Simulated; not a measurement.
# SiGeO (singlet): wave-function methods side by side, cc-pVDZ

An exercise on one series of results from a longer session: the logs are not shown, and one member is left open.

The runs use an electronic-structure code, Gaussian basis; cc-pVDZ, core rule «outside noble gas», up to 20 orbitals frozen.

To be run: UHF; CCSD(T) on RHF; CCSD(T) on UHF; BCCD(T) on RHF; CISD; CCSDT(Q) on RHF; CCSDT(Q) on UHF; CASSCF and MRCISD+Q, 12 electrons in 11 orbitals; CASSCF and NEVPT2, 12 electrons in 11 orbitals.

20 further runs of the same task are left out: 13 that didn't finish, 7 set aside as unsound or not needed.

## The geometry

The geometry is a PBE0/def2-TZVP stationary point (not a proven minimum). No spin-orbit coupling is included. The filled d shell of Ge may be among the frozen orbitals whatever the setting's name suggests; the logs give the count.

3 atoms, charge 0, spin multiplicity 1.

Atoms are counted from 1 here; the program's logs count them from 0.

Bond lengths: Ge1–Si2 2.341 Å, Si2–O3 1.517 Å. Angles: Ge1–Si2–O3 180.0°.

Coordinates:

```xyz
3

Ge    0.0000    0.0000    2.0662
Si    0.0000    0.0000   -0.2745
O     0.0000    0.0000   -1.7917
```

The first run:

in.yaml

```yaml
crystal:
  periodic: [false, false, false]
  atoms:
    - {symbol: Ge, position_ang: [0.000000, 0.000000, 2.066200]}
    - {symbol: Si, position_ang: [0.000000, 0.000000, -0.274500]}
    - {symbol: O, position_ang: [0.000000, 0.000000, -1.791700]}
basis:
  gaussian: {orbitals: cc-pVDZ}
magnetization: {spin_polarized: true, initial_magnetization: 0}
hamiltonian: {xc: hf}
output: {orbitals: {seedname: orbitals}}
```

Command:

```sh
$ dft run in.yaml --threads 1 --pin off --events-out ev --progress --plain --max-ram 2393MiB
```

Steps of the session up to this table: UHF; CCSD(T) on RHF; CCSD(T) on UHF; BCCD(T) on RHF; CISD; CCSDT(Q) on RHF; CCSDT(Q) on UHF; CASSCF and MRCISD+Q, 12 electrons in 11 orbitals; CASSCF and NEVPT2, 12 electrons in 11 orbitals.

One of the session's tables, all rows but one given; the rest of the session is left out.

```
          method  from RCCSDT(Q) (meV)
             RHF              +10569.4
             UHF               +9628.9
            RMP2               +1216.5
            UMP2                +629.0
            CISD               +1901.5
           RCCSD                +711.6
           UCCSD                +159.8
        RCCSD(T)                +230.0
        UCCSD(T)                -322.2
         BCCD(T)                +219.3
          RCCSDT                +134.9
          UCCSDT                -506.3
       RCCSDT(Q)                     0
       UCCSDT(Q)                -655.1
  CASSCF valence               +6499.2
  NEVPT2 valence                     ?
  MRCISD valence                +866.1
MRCISD+Q valence                +347.0
```

Estimate the missing values for NEVPT2 valence.

**Answer.** from RCCSDT(Q) (meV): +1655.8. In the column «from RCCSDT(Q) (meV)» it lies between RMP2 (+1216.5) and CISD (+1901.5).

Among the levels timed on like hardware and quicker than the yardstick, those that no quicker one beats, quickest first: CISD (2.3 s, +1901.5 meV); BCCD(T) (2.4 s, +219.3 meV).

The program flags UCCSD(T), RCCSDT(Q), UCCSDT(Q) as in doubt (see the logs), so the zero of the table is itself unsure.

To keep in mind: The determinant is far from a pure spin state, so its energy mixes those of several spin states (harmless only where they are near-degenerate, as at dissociation). The report flags that the cluster equations may have other roots. The program flags UCCSD(T), RCCSDT(Q), UCCSDT(Q) as in doubt, so the zero of the table is itself unsure. Warnings: restricted reference is unstable; spin contamination; large T1 diagnostic. Restricted and unrestricted rows rest on different reference determinants; where their highest levels disagree by more than a few hundredths of an eV, they describe different states and don't form one ladder. Warnings in the runs' records: large difference, other roots.

Cost: 9 timed runs behind this (inputs of 3 atoms) took 2.3 to 96 s of wall time each (median 19 s), on one thread of Arm Neoverse V1. For example: BCCD(T)/cc-pVDZ, 2.4 s; CCSD(T)/cc-pVDZ (2 runs), 4 to 39 s each; CCSDT(Q)/cc-pVDZ (2 runs), 19 to 96 s each. This isn't a like-for-like benchmark. The hosts were shared, and the program was a development build.
